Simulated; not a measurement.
**Zr2GaTeSe: a trial structure relaxed**

The task: take a trial cell of Zr2GaTeSe to zero force and stress.

Method: DFT PBE, scalar-relativistic, plane waves, PAW.

## 1. The starting structure

Symmetry: P-6m2, No. 187, hexagonal system. The conventional cell has a = 4.228 Å, b = 4.228 Å, c = 4.674 Å, α = 90.00°, β = 90.00°, γ = 120.00°. Zr (site symmetry -6m2) has 2 Te at 2.34 Å and 3 Zr at 2.44 Å and 3 Se at 2.44 Å as nearest neighbours. Zr (site symmetry -6m2) has 2 Ga at 2.34 Å and 3 Zr at 2.44 Å and 3 Se at 2.44 Å as nearest neighbours. Ga (site symmetry -6m2) is surrounded by 2 Zr at 2.34 Å and 3 Te at 2.44 Å. Te (site symmetry -6m2) has 2 Zr at 2.34 Å and 3 Ga at 2.44 Å as nearest neighbours. Around Se (site symmetry -6m2) lie 6 Zr at 2.44 Å.

Coordinates:

```xyz
5
Lattice="4.2279 0.0000 0.0000 -2.1140 3.6615 0.0000 0.0000 0.0000 4.6736" Properties=species:S:1:pos:R:3 pbc="T T T"
Zr    2.1140    1.2205    2.3368
Zr    0.0000    0.0000    2.3368
Ga    0.0000    0.0000    0.0000
Te    2.1140    1.2205    0.0000
Se    0.0000    2.4410    2.3368
```

A structure generator made this guess: random cell by space group and Wyckoff sites (P-6m2, No. 187). Its size is a rough estimate.

## 2. The guess as it stands, on a coarse mesh

Contents of input.yaml:

```yaml
crystal:
  lattice:
    - [4.22792452, 0.0, 0.0]
    - [-2.11396226, 3.66149004, 0.0]
    - [0.0, 0.0, 4.67357915]
  atoms:
    - { symbol: Zr, position: [0.66666667, 0.33333333, 0.5] }
    - { symbol: Zr, position: [0.0, 0.0, 0.5] }
    - { symbol: Ga, position: [0.0, 0.0, 0.0] }
    - { symbol: Te, position: [0.66666667, 0.33333333, 0.0] }
    - { symbol: Se, position: [0.33333333, 0.66666667, 0.5] }
basis:
  ecutwfc: 420
kpoints:
  mp_grid: { grid: [6, 6, 4] }
hamiltonian:
  xc: pbe
scf:
  occupations: { method: gaussian, width: 0.1 }
  lower_state_search: "off"
output:
  forces: true
  stress: true
  eigenvalues: true
```

Run with:

```
> dft run input.yaml --threads 1 --pin off --max-ram 2560MiB --backend cpu --events-out ev --progress --plain --runs-dir out
```

Log, shortened:

```text
[...]
SCF converged after 9 iterations
Free energy (F): -24586.831301 eV
[...]
E sigma→0 (E₀):  -24586.820054 eV
Entropy (-TS):   -0.022493 eV (-4.499 meV/atom)
Fermi energy:    21.385260 eV
[...]
--- Forces (eV/Å), atoms counted from 1 ---
  atom   1  Zr    -0.00000000    -0.00000000     0.00000000
  atom   2  Zr     0.00000000     0.00000000    -0.00000000
  atom   3  Ga     0.00000000     0.00000000    -0.00000000
  atom   4  Te     0.00000000    -0.00000000     0.00000000
  atom   5  Se    -0.00000000     0.00000000     0.00000000
[...]
--- Stress (GPa, compression-positive) ---
      109.630227       0.000000      -0.000000
       -0.000000     109.630227       0.000000
       -0.000000       0.000000     154.228390
  P = ⅓ Tr σ = 124.4963 GPa (1244.963 kbar)
--- Band table (eV; the first three rows and the last of 21) ---
[...]
```

Run time: 13 s. Hardware: 1 thread of Arm Neoverse N1, shared host; peak memory 0.36 GiB.

From the probe: pressure 124.5 GPa, largest force 0.00 eV/Å, gap on this mesh none (metal). A guess like this is first relaxed loosely on the coarse mesh.

## 3. Rough relaxation on the coarse mesh

input.yaml, as its differences from that of step 2:

```diff
@@ -24 +24,6 @@
   eigenvalues: true
+relax:
+  adjacent_minimum: "off"
+  f_tol: 0.04
+  max_steps: 70
+  cell: { stress_tol: 0.4 }
```

Run with:

```
> dft run input.yaml --threads 1 --pin off --max-ram 2560MiB --backend cpu --events-out ev --progress --plain --runs-dir out
```

Log:

```text
Warning: RAYON_NUM_THREADS=1 ignored (pool sized by the plan → 1); use --threads N
Engine: dft, aarch64-unknown-linux-gnu
Pseudopotentials: kind: paw
Pseudopotential: Zr, paw, valence charge 12, recommended cutoff 420 eV (normal), Zr.paw
Pseudopotential: Ga, paw, valence charge 13, recommended cutoff 420 eV (normal), Ga.paw
Pseudopotential: Te, paw, valence charge 16, recommended cutoff 420 eV (normal), Te.paw
Pseudopotential: Se, paw, valence charge 16, recommended cutoff 420 eV (normal), Se.paw
Functional definition: PBE
  parameter kappa = 0.804
  parameter beta = 0.06672455060314922
  exchange = pbe_x(kappa = kappa, mu = beta*pi^2/3)
  correlation = pbe_c(beta = beta)
Crystal: 5 atoms, lattice volume = 72.349 Å³
Basis set: ecut = 420 eV, 1413 PW (Γ), exchange–correlation on 60×60×64 points (8 copies of the dense FFT grid, shifted against one another)
Bands: 42, of which v1, the nominal top of the filled ones, is band 35 counted from 1 (34 counted from 0)
Symmetry: 12 space group operations
Space group: P-6m2 (ITA 187), of the structure as read, at distance tolerance 4.2e-5 Å
k-points: 21 of 144 (time reversal used)
Non-local potential: Zr, projectors of the file, l = 0: 3, l = 1: 2, l = 2: 2, l = 3: 2
Non-local potential: Ga, projectors of the file, l = 0: 2, l = 1: 2, l = 2: 3, l = 3: 1
Non-local potential: Te, projectors of the file, l = 0: 2, l = 1: 2, l = 2: 2, l = 3: 2
Non-local potential: Se, projectors of the file, l = 0: 2, l = 1: 2, l = 2: 3, l = 3: 1
PAW form: soft (Blöchl's): semilocal exchange-correlation on the pseudo side does not see the compensation charge
PAW one-centre angular grid: Zr, 590 points (default); XC on 64 Gauss nodes
PAW one-centre angular grid: Ga, 590 points (default); XC on 64 Gauss nodes
PAW one-centre angular grid: Te, 590 points (default); XC on 64 Gauss nodes
PAW one-centre angular grid: Se, 590 points (default); XC on 64 Gauss nodes
Initial density: superposition of atomic densities (neutral atoms: chi_scale 0, normalization atom), corrected by the library's trained network
Initial wavefunctions: pseudopotential atomic-orbital guess
Functional: x = pbe(κ = 0.804, μ = 0.2195149727645171), c = pbe(β = 0.06672455060314922)
SCF iter   1: F=—  HF=-24586.881483 eV  |F-HF|=—  |Δ(HF+E_count)|=         —  Δρ=1.33e-2  dr2=2.83e-1  ethr=1.77e-3  ⟨swp⟩=6.2  Hψ=3681  notcnv=0
preconditioner: auto → Kerker (q_TF=auto, 2.707 Å⁻¹)  [metal: Δε(μ)=0.019 eV  Ē_g=16.686 eV  σ=0.100 eV  W_gap=0.10  n_scr=22 (ndim 8)  ℏωp=29.3 eV  f_vac=0.000  D(μ)=6.75/eV (n_scr^D=84)]
SCF iter   2: F=—  HF=-24586.846177 eV  |F-HF|=—  |Δ(HF+E_count)|=   3.53e-2  Δρ=7.12e-3  dr2=7.37e-2  ethr=4.10e-4  ⟨swp⟩=1.5  Hψ=1065  notcnv=0  defer=7
SCF iter   3: F=—  HF=-24586.832691 eV  |F-HF|=—  |Δ(HF+E_count)|=   1.35e-2  Δρ=1.86e-3  dr2=4.00e-3  ethr=1.07e-4  ⟨swp⟩=2.3  Hψ=1115  notcnv=0  defer=7
SCF iter   4: F=—  HF=-24586.831468 eV  |F-HF|=—  |Δ(HF+E_count)|=   1.22e-3  Δρ=7.43e-4  dr2=3.86e-4  ethr=5.80e-6  ⟨swp⟩=2.0  Hψ=1197  notcnv=0  defer=7
SCF iter   5: F=—  HF=-24586.831320 eV  |F-HF|=—  |Δ(HF+E_count)|=   1.47e-4  Δρ=2.88e-4  dr2=4.36e-5  ethr=5.59e-7  ⟨swp⟩=2.0  Hψ=1215  notcnv=0  defer=7
SCF iter   6: F=—  HF=-24586.831304 eV  |F-HF|=—  |Δ(HF+E_count)|=   1.62e-5  Δρ=9.35e-5  dr2=5.66e-6  ethr=6.32e-8  ⟨swp⟩=2.0  Hψ=1590  notcnv=0  defer=19
SCF iter   7: F=—  HF=-24586.831301 eV  |F-HF|=—  |Δ(HF+E_count)|=   3.35e-6  Δρ=3.29e-5  dr2=1.08e-6  ethr=8.20e-9  ⟨swp⟩=2.0  Hψ=1560  notcnv=0  defer=19
SCF iter   8: F=—  HF=-24586.831301 eV  |F-HF|=—  |Δ(HF+E_count)|=   1.21e-7  Δρ=1.50e-5  dr2=2.33e-7  ethr=1.56e-9  ⟨swp⟩=2.1  Hψ=1224  notcnv=0  defer=19
SCF iter   9: F=-24586.831301 eV  HF=-24586.831301 eV  |F-HF|=1.96e-9  |Δ(HF+E_count)|=   2.74e-8  Δρ=4.93e-6  dr2=3.24e-8  ethr=1.45e-10  ⟨swp⟩=8.8  Hψ=3662  notcnv=0
SCF 1 converged in 9 iterations: F = -24586.831301 eV  dr2 = 3.24e-8
relax step   1: F+E_penalty+E_count = -24586.83130075 eV  Δ(F+E_penalty+E_count) = +0.000e0 eV  max|allowed force component| = 1.013e-16 eV/Å  Δτ_max = 0.0000 Å  P = +124.496 GPa  Ω = 72.349 Å³  (9 SCF iters, dr2 threshold 1.00e-7 eV, accepted)
Crystal: 5 atoms, lattice volume = 81.152 Å³
Basis set: ecut = 420 eV, 1583 PW (Γ), exchange–correlation on 60×60×64 points (8 copies of the dense FFT grid, shifted against one another)
Initial density: handed on by an earlier stage of this run
Initial wavefunctions: those handed on with the density
iter 1 solved again at ethr=1.95e-3 eV; its pass at ethr=3.10e-3 eV (dr2=1.35e0 eV) is discarded
SCF iter   1: F=—  HF=-24592.736112 eV  |F-HF|=—  |Δ(HF+E_count)|=         —  Δρ=2.12e-2  dr2=1.35e0  ethr=1.95e-3  ⟨swp⟩=1.0  Hψ=4861  notcnv=0
preconditioner: auto → LDOS  [insulator: Δε(μ)=0.105 eV  Ē_g=11.578 eV  σ=0.100 eV  W_gap=0.52  n_scr=22 (ndim 8)  ℏωp=23.7 eV  f_vac=0.016  D(μ)=3.07/eV (n_scr^D=22)  ε∞_Penn≈5.2  β→1.0]
SCF iter   2: F=—  HF=-24592.450701 eV  |F-HF|=—  |Δ(HF+E_count)|=   2.85e-1  Δρ=6.61e-3  dr2=3.70e-2  ethr=1.95e-3  ⟨swp⟩=2.9  Hψ=1295  notcnv=0
SCF iter   3: F=—  HF=-24592.448270 eV  |F-HF|=—  |Δ(HF+E_count)|=   2.43e-3  Δρ=3.44e-3  dr2=1.03e-2  ethr=5.37e-5  ⟨swp⟩=2.0  Hψ=1542  notcnv=0  defer=27
SCF iter   4: F=—  HF=-24592.443825 eV  |F-HF|=—  |Δ(HF+E_count)|=   4.45e-3  Δρ=1.77e-3  dr2=1.60e-3  ethr=1.50e-5  ⟨swp⟩=3.0  Hψ=1680  notcnv=0  defer=27
SCF iter   5: F=—  HF=-24592.442457 eV  |F-HF|=—  |Δ(HF+E_count)|=   1.37e-3  Δρ=3.07e-4  dr2=5.35e-5  ethr=2.32e-6  ⟨swp⟩=2.1  Hψ=1387  notcnv=0  defer=27
SCF iter   6: F=—  HF=-24592.442467 eV  |F-HF|=—  |Δ(HF+E_count)|=   1.00e-5  Δρ=5.48e-5  dr2=1.35e-6  ethr=7.76e-8  ⟨swp⟩=2.0  Hψ=1392  notcnv=0  defer=27
SCF iter   7: F=-24592.442467 eV  HF=-24592.442467 eV  |F-HF|=6.86e-9  |Δ(HF+E_count)|=   1.22e-7  Δρ=1.05e-5  dr2=3.23e-8  ethr=7.25e-10  ⟨swp⟩=9.4  Hψ=4450  notcnv=0
SCF 2 converged in 7 iterations: F = -24592.442467 eV  dr2 = 3.23e-8
relax step   2: F+E_penalty+E_count = -24592.44246673 eV  Δ(F+E_penalty+E_count) = -5.611e0 eV  max|allowed force component| = 3.407e-16 eV/Å  Δτ_max = 0.0000 Å  P = +78.129 GPa  Ω = 81.152 Å³  energy of the carried Pulay correction = -5.137e-3 eV  (7 SCF iters, dr2 threshold 5.00e-7 eV, accepted)
Crystal: 5 atoms, lattice volume = 91.931 Å³
Basis set: ecut = 420 eV, 1823 PW (Γ), exchange–correlation on 60×60×64 points (8 copies of the dense FFT grid, shifted against one another)
iter 1 solved again at ethr=2.25e-3 eV; its pass at ethr=3.10e-3 eV (dr2=1.55e0 eV) is discarded
SCF iter   1: F=—  HF=-24596.776940 eV  |F-HF|=—  |Δ(HF+E_count)|=         —  Δρ=2.07e-2  dr2=1.56e0  ethr=2.25e-3  ⟨swp⟩=1.0  Hψ=5150  notcnv=0
preconditioner: auto → LDOS  [insulator: Δε(μ)=0.148 eV  Ē_g=11.001 eV  σ=0.100 eV  W_gap=0.54  n_scr=22 (ndim 8)  ℏωp=22.2 eV  f_vac=0.024  D(μ)=2.35/eV (n_scr^D=20)  ε∞_Penn≈5.1  β→1.0]
SCF iter   2: F=—  HF=-24596.512148 eV  |F-HF|=—  |Δ(HF+E_count)|=   2.65e-1  Δρ=9.69e-3  dr2=2.39e-1  ethr=2.25e-3  ⟨swp⟩=3.1  Hψ=1437  notcnv=0  defer=1
SCF iter   3: F=—  HF=-24596.470964 eV  |F-HF|=—  |Δ(HF+E_count)|=   4.12e-2  Δρ=2.22e-3  dr2=4.47e-3  ethr=3.47e-4  ⟨swp⟩=2.1  Hψ=1513  notcnv=0  defer=33
SCF iter   4: F=—  HF=-24596.470326 eV  |F-HF|=—  |Δ(HF+E_count)|=   6.38e-4  Δρ=1.57e-3  dr2=1.60e-3  ethr=6.47e-6  ⟨swp⟩=3.0  Hψ=1644  notcnv=0  defer=33
SCF iter   5: F=—  HF=-24596.469087 eV  |F-HF|=—  |Δ(HF+E_count)|=   1.24e-3  Δρ=3.57e-4  dr2=1.20e-4  ethr=2.32e-6  ⟨swp⟩=3.0  Hψ=1574  notcnv=0  defer=33
SCF iter   6: F=—  HF=-24596.469038 eV  |F-HF|=—  |Δ(HF+E_count)|=   4.95e-5  Δρ=1.00e-4  dr2=7.61e-6  ethr=1.73e-7  ⟨swp⟩=2.0  Hψ=1271  notcnv=0  defer=33
SCF iter   7: F=-24596.469037 eV  HF=-24596.469037 eV  |F-HF|=8.25e-8  |Δ(HF+E_count)|=   6.96e-7  Δρ=2.12e-5  dr2=3.00e-7  ethr=7.25e-10  ⟨swp⟩=9.0  Hψ=4941  notcnv=0
SCF 3 converged in 7 iterations: F = -24596.469037 eV  dr2 = 3.00e-7
relax step   3: F+E_penalty+E_count = -24596.46903705 eV  Δ(F+E_penalty+E_count) = -4.027e0 eV  max|allowed force component| = 1.656e-16 eV/Å  Δτ_max = 0.0000 Å  P = +43.768 GPa  Ω = 91.931 Å³  energy of the carried Pulay correction = -1.067e-2 eV  (7 SCF iters, dr2 threshold 5.00e-7 eV, accepted)
[... from here on, the SCF cycles and remarks between the steps are left out ...]
relax step   4: F+E_penalty+E_count = -24598.76699981 eV  Δ(F+E_penalty+E_count) = -2.298e0 eV  max|allowed force component| = 1.423e-16 eV/Å  Δτ_max = 0.0000 Å  P = +20.945 GPa  Ω = 103.575 Å³  energy of the carried Pulay correction = -1.591e-2 eV  (8 SCF iters, dr2 threshold 5.00e-7 eV, accepted)
relax step   5: F+E_penalty+E_count = -24599.76262231 eV  Δ(F+E_penalty+E_count) = -9.956e-1 eV  max|allowed force component| = 3.563e-16 eV/Å  Δτ_max = 0.0000 Å  P = +5.362 GPa  Ω = 116.670 Å³  energy of the carried Pulay correction = -2.102e-2 eV  (8 SCF iters, dr2 threshold 5.00e-7 eV, accepted)
relax step   6: F+E_penalty+E_count = -24599.82251641 eV  Δ(F+E_penalty+E_count) = -5.989e-2 eV  max|allowed force component| = 2.515e-17 eV/Å  Δτ_max = 0.0000 Å  P = -1.692 GPa  Ω = 123.702 Å³  energy of the carried Pulay correction = -2.356e-2 eV  (7 SCF iters, dr2 threshold 5.00e-7 eV, accepted)
relax step   7: F+E_penalty+E_count = -24599.85990220 eV  Δ(F+E_penalty+E_count) = -3.739e-2 eV  max|allowed force component| = 5.407e-17 eV/Å  Δτ_max = 0.0000 Å  P = +0.220 GPa  Ω = 121.847 Å³  energy of the carried Pulay correction = -2.289e-2 eV  (6 SCF iters, dr2 threshold 5.00e-7 eV, accepted)
relax step   8: F+E_penalty+E_count = -24599.86150811 eV  Δ(F+E_penalty+E_count) = -1.606e-3 eV  max|allowed force component| = 2.044e-16 eV/Å  Δτ_max = 0.0000 Å  P = -0.068 GPa  Ω = 122.290 Å³  energy of the carried Pulay correction = -2.303e-2 eV  (5 SCF iters, dr2 threshold 5.00e-7 eV, accepted)
relax step   9: F+E_penalty+E_count = -24600.15785428 eV  Δ(F+E_penalty+E_count) = -2.963e-1 eV  max|allowed force component| = 2.136e-16 eV/Å  Δτ_max = 0.0000 Å  P = +3.913 GPa  Ω = 122.290 Å³  stress off target by 4.60e0 GPa  SCF on the basis re-selected at this cell (its energy is not comparable with the rows above)  (8 SCF iters)
relax step  10: F+E_penalty+E_count = -24600.23280920 eV  Δ(F+E_penalty+E_count) = -7.495e-2 eV  max|allowed force component| = 2.108e-16 eV/Å  Δτ_max = 0.0000 Å  P = +1.192 GPa  Ω = 127.143 Å³  energy of the carried Pulay correction = -7.910e-4 eV  (7 SCF iters, dr2 threshold 5.00e-7 eV, accepted)
relax step  11: F+E_penalty+E_count = -24600.23997927 eV  Δ(F+E_penalty+E_count) = -7.170e-3 eV  max|allowed force component| = 2.244e-17 eV/Å  Δτ_max = 0.0000 Å  P = -0.365 GPa  Ω = 130.481 Å³  energy of the carried Pulay correction = -1.404e-3 eV  (7 SCF iters, dr2 threshold 5.00e-7 eV, accepted)
relax step  12: F+E_penalty+E_count = -24600.24134584 eV  Δ(F+E_penalty+E_count) = -1.367e-3 eV  max|allowed force component| = 1.892e-16 eV/Å  Δτ_max = 0.0000 Å  P = -0.006 GPa  Ω = 129.633 Å³  energy of the carried Pulay correction = -1.242e-3 eV  (5 SCF iters, dr2 threshold 5.00e-7 eV, accepted)
iter 1 solved again at ethr=1.02e-7 eV; its pass at ethr=3.10e-3 eV (dr2=7.01e-5 eV) is discarded
SCF iter   1: F=—  HF=-24600.235954 eV  |F-HF|=—  |Δ(HF+E_count)|=         —  Δρ=5.69e-4  dr2=1.29e-5  ethr=1.02e-7  ⟨swp⟩=3.2  Hψ=6104  notcnv=0
preconditioner: auto → LDOS  [metal: Δε(μ)=0.039 eV  Ē_g=9.285 eV  σ=0.100 eV  W_gap=0.21  n_scr=22 (ndim 8)  ℏωp=18.7 eV  f_vac=0.044  D(μ)=4.86/eV (n_scr^D=40)  β→1.0]
SCF iter   2: F=—  HF=-24600.242385 eV  |F-HF|=—  |Δ(HF+E_count)|=   6.43e-3  Δρ=3.79e-5  dr2=3.06e-6  ethr=1.86e-8  ⟨swp⟩=2.9  Hψ=1332  notcnv=0
SCF iter   3: F=—  HF=-24600.242385 eV  |F-HF|=—  |Δ(HF+E_count)|=   3.78e-7  Δρ=2.86e-5  dr2=7.48e-7  ethr=4.44e-9  ⟨swp⟩=2.0  Hψ=1218  notcnv=0
SCF iter   4: F=—  HF=-24600.242388 eV  |F-HF|=—  |Δ(HF+E_count)|=   2.54e-6  Δρ=7.60e-6  dr2=9.67e-8  ethr=1.08e-9  ⟨swp⟩=2.0  Hψ=1206  notcnv=0
SCF iter   5: F=—  HF=-24600.242388 eV  |F-HF|=—  |Δ(HF+E_count)|=   5.97e-7  Δρ=2.37e-6  dr2=1.15e-8  ethr=1.40e-10  ⟨swp⟩=2.0  Hψ=1216  notcnv=0
SCF iter   6: F=-24600.242388 eV  HF=-24600.242388 eV  |F-HF|=1.35e-10  |Δ(HF+E_count)|=   3.68e-8  Δρ=4.28e-7  dr2=3.93e-10  ethr=4.64e-12  ⟨swp⟩=6.1  Hψ=3568  notcnv=0
SCF 13 converged in 6 iterations: F = -24600.242388 eV  dr2 = 3.93e-10
relax step  13: F+E_penalty+E_count = -24600.24238820 eV  Δ(F+E_penalty+E_count) = -1.042e-3 eV  max|allowed force component| = 6.418e-17 eV/Å  Δτ_max = 0.0000 Å  P = -0.015 GPa  Ω = 129.633 Å³  stress off target by 5.22e-2 GPa  SCF on the basis re-selected at this cell (its energy is not comparable with the rows above)  (6 SCF iters)
basis re-selected at this cell: Δ(F+E_penalty+E_count) = -1.042e-3 eV, ΔP = -0.009 GPa vs the last step (what re-selecting the basis moved, of the pressure what is left beyond the Pulay correction that the steps carried, after the strain that the cell walked since its last selection, with what the two solves' SCF thresholds leave and, on support functions, any second-order correction that the steps lacked; it is no measure of the basis error at this ecutwfc). This SCF's stress stands 5.22e-2 GPa from its target on what of the cell is left free (relax.cell.stress_tol is 4.00e-1 GPa) and its largest allowed force component is 6.42e-17 eV/Å (relax.f_tol is 4.00e-2 eV/Å): within both
SCF converged after 6 iterations
Free energy (F): -24600.242388 eV
Harris-Foulkes:  -24600.242388 eV  (|F-HF|=1.35e-10)
Internal energy: -24600.218093 eV  (E = F + TS)
E sigma→0 (E₀):  -24600.230241 eV
Entropy (-TS):   -0.024295 eV (-4.859 meV/atom)
Fermi energy:    10.264669 eV
--- Per-component energies (eV) ---
  E_band       = -915.833314
  E_kinetic    = 1080.487614
  E_local      = -7209.140856  (includes V_loc(G=0)·N_el)
  E_nonlocal   = -321.294913
  E_hartree    = 3451.478654
  E_xc         = -620.522780
  E_vxc        = -641.487992  (∫ρ·V_xc dr)
  E_paw        = -14467.457167  (= ΣΔE_a)
  E_vpaw       = -727.353771  (= ΣTr[D̂ρ^β])
  E_aug_tail   = -0.000840  (compensation charges beyond the density's cutoff)
  E_ewald      = -6513.767806
  E_smearing   = -0.024295  (= −TS)
  E_closure    = 0.000000  (closes the sum)
  Σ components = -24600.242388   (vs F -24600.242388, Δ=0.00e0)
--- Forces (eV/Å), atoms counted from 1 ---
  atom   1  Zr    -0.00000000     0.00000000     0.00000000
  atom   2  Zr     0.00000000     0.00000000    -0.00000000
  atom   3  Ga     0.00000000     0.00000000    -0.00000000
  atom   4  Te    -0.00000000    -0.00000000     0.00000000
  atom   5  Se     0.00000000     0.00000000    -0.00000000
  max |Σ_I F_I| component: 5.78e-17 eV/Å
--- Stress (GPa, compression-positive) ---
       -0.048698       0.000000      -0.000000
        0.000000      -0.048698       0.000000
       -0.000000       0.000000       0.052156
  P = ⅓ Tr σ = -0.0151 GPa (-0.151 kbar)
--- Band table (eV; the first three rows and the last of 21) ---
  k-point 0: bands = ["-38.8327", "-38.6454", "-38.0672", "-38.0672", "-37.9997", "-37.9997", "-37.9810", "-26.8554", "-26.8554", "-26.7983", "-26.7878", "-26.7878", "-17.1618", "-17.1618", "-16.9929", "-16.7655", "-16.4751", "-16.4751", "-4.2804", "-4.2804", "-4.2154", "-4.1837", "-4.1837", "-3.2750", "-1.4521", "5.6497", "5.8370", "5.8370", "6.2674", "7.6276", "7.6276", "9.0417", "9.8952", "9.8952", "9.9246", "11.0578", "11.0578", "11.9449", "12.0313", "12.0313", "12.6047", "12.7357"]
  k-point 1: bands = ["-38.8326", "-38.6453", "-38.0672", "-38.0672", "-37.9997", "-37.9997", "-37.9810", "-26.8553", "-26.8553", "-26.8002", "-26.7878", "-26.7878", "-17.1616", "-17.1616", "-16.9918", "-16.7662", "-16.4750", "-16.4750", "-4.2804", "-4.2804", "-4.2058", "-4.1826", "-4.1826", "-3.2449", "-1.3806", "5.7961", "5.8620", "5.8620", "6.0460", "7.3651", "7.3651", "8.2706", "9.9237", "10.3826", "10.3826", "10.7679", "10.9604", "10.9604", "11.5565", "11.5565", "13.7064", "13.7064"]
  k-point 2: bands = ["-38.8325", "-38.6452", "-38.0672", "-38.0672", "-37.9997", "-37.9997", "-37.9810", "-26.8553", "-26.8553", "-26.8020", "-26.7878", "-26.7878", "-17.1615", "-17.1615", "-16.9907", "-16.7668", "-16.4749", "-16.4749", "-4.2804", "-4.2804", "-4.1961", "-4.1815", "-4.1815", "-3.2156", "-1.3022", "5.6502", "5.8891", "5.8891", "6.0677", "7.1602", "7.1602", "8.0923", "9.4421", "10.0381", "10.6716", "10.6716", "10.8040", "10.8040", "11.7360", "11.7360", "14.3954", "14.3954"]
  k-point 20: bands = ["-38.7506", "-38.7291", "-38.0666", "-38.0665", "-37.9997", "-37.9997", "-37.9817", "-26.8553", "-26.8553", "-26.8019", "-26.7879", "-26.7879", "-17.2724", "-16.9368", "-16.8244", "-16.8231", "-16.8213", "-16.3649", "-4.2960", "-4.2741", "-4.1833", "-4.1831", "-4.1812", "-2.9858", "-0.9392", "3.9283", "5.3998", "5.4798", "5.8973", "6.8375", "8.6416", "8.8168", "9.5664", "9.7220", "9.7957", "9.9891", "10.3886", "11.3110", "12.1514", "13.1924", "13.8373", "14.1735"]
--- Relaxed structure (11 steps of the walk, 11 accepted, 2 SCFs on fresh bases) ---
  F+E_penalty+E_count = -24600.24238820 eV   max|allowed force component| = 6.418e-17 eV/Å   (the final SCF, on the basis selected at the relaxed cell)
  cell:  # Å, volume = 129.6331 Å³
    - [5.098279405415082, 1.880472570854324e-32, -3.427195517126965e-17]
    - [-2.549139702707541, 4.4152394806804836, 1.7135977585634823e-17]
    - [-3.78844736588391e-17, -2.0161150095168263e-33, 5.758880416408518]
  atoms:
    - { symbol: Zr, position: [0.6666666666666666, 0.33333333333333354, 0.5] }
    - { symbol: Zr, position: [-4.2188474819950657e-17, 3.70074342231036e-17, 0.5] }
    - { symbol: Ga, position: [-4.218847481995066e-17, 3.70074342231036e-17, 1.5487673312765794e-34] }
    - { symbol: Te, position: [0.6666666666666666, 0.33333333333333354, -3.851859888774472e-34] }
    - { symbol: Se, position: [0.3333333333333334, 0.666666666666667, 0.5] }
```

Run time: 4 min. Hardware: 1 thread of Arm Neoverse N1, shared host; peak memory 0.44 GiB.

Relaxation path:

| step | E - E(step 1) (eV/cell) | largest force component (eV/Å) | pressure (GPa) | volume (Å³) |
| --- | --- | --- | --- | --- |
| 1 | 0.0000 | 0.0000 | 124.50 | 72.35 |
| 2 | -5.6112 | 0.0000 | 78.13 | 81.15 |
| 3 | -9.6377 | 0.0000 | 43.77 | 91.93 |
| 4 | -11.9357 | 0.0000 | 20.94 | 103.57 |
| 5 | -12.9313 | 0.0000 | 5.36 | 116.67 |
| 6 | -12.9912 | 0.0000 | -1.69 | 123.70 |
| 7 | -13.0286 | 0.0000 | 0.22 | 121.85 |
| 8 | -13.0302 | 0.0000 | -0.07 | 122.29 |
| 9 | -13.3266 | 0.0000 | 3.91 | 122.29 |
| 10 | -13.4015 | 0.0000 | 1.19 | 127.14 |
| 11 | -13.4087 | 0.0000 | -0.37 | 130.48 |
| 12 | -13.4100 | 0.0000 | -0.01 | 129.63 |
| 13 | -13.4111 | 0.0000 | -0.02 | 129.63 |

Step 1 is the start. Steps 9, 13 each repeat the geometry before them on a plane-wave basis chosen anew, so the energy can jump there without any move.

|  | before | after | change |
| --- | --- | --- | --- |
| a (Å) | 4.228 | 5.098 | +20.6 % |
| b (Å) | 4.228 | 5.098 | +20.6 % |
| c (Å) | 4.674 | 5.759 | +23.2 % |
| volume (Å³/atom) | 14.47 | 25.93 | +79.2 % |
| shortest distance (Å) | 2.337 | 2.879 | +23.2 % |
| space group (0.01 Å) | P-6m2 | P-6m2 | same |

Forces and stress were held to the start's 12 operations: a distortion of lower symmetry was not tested.

(Continued in part 2 of 2.)
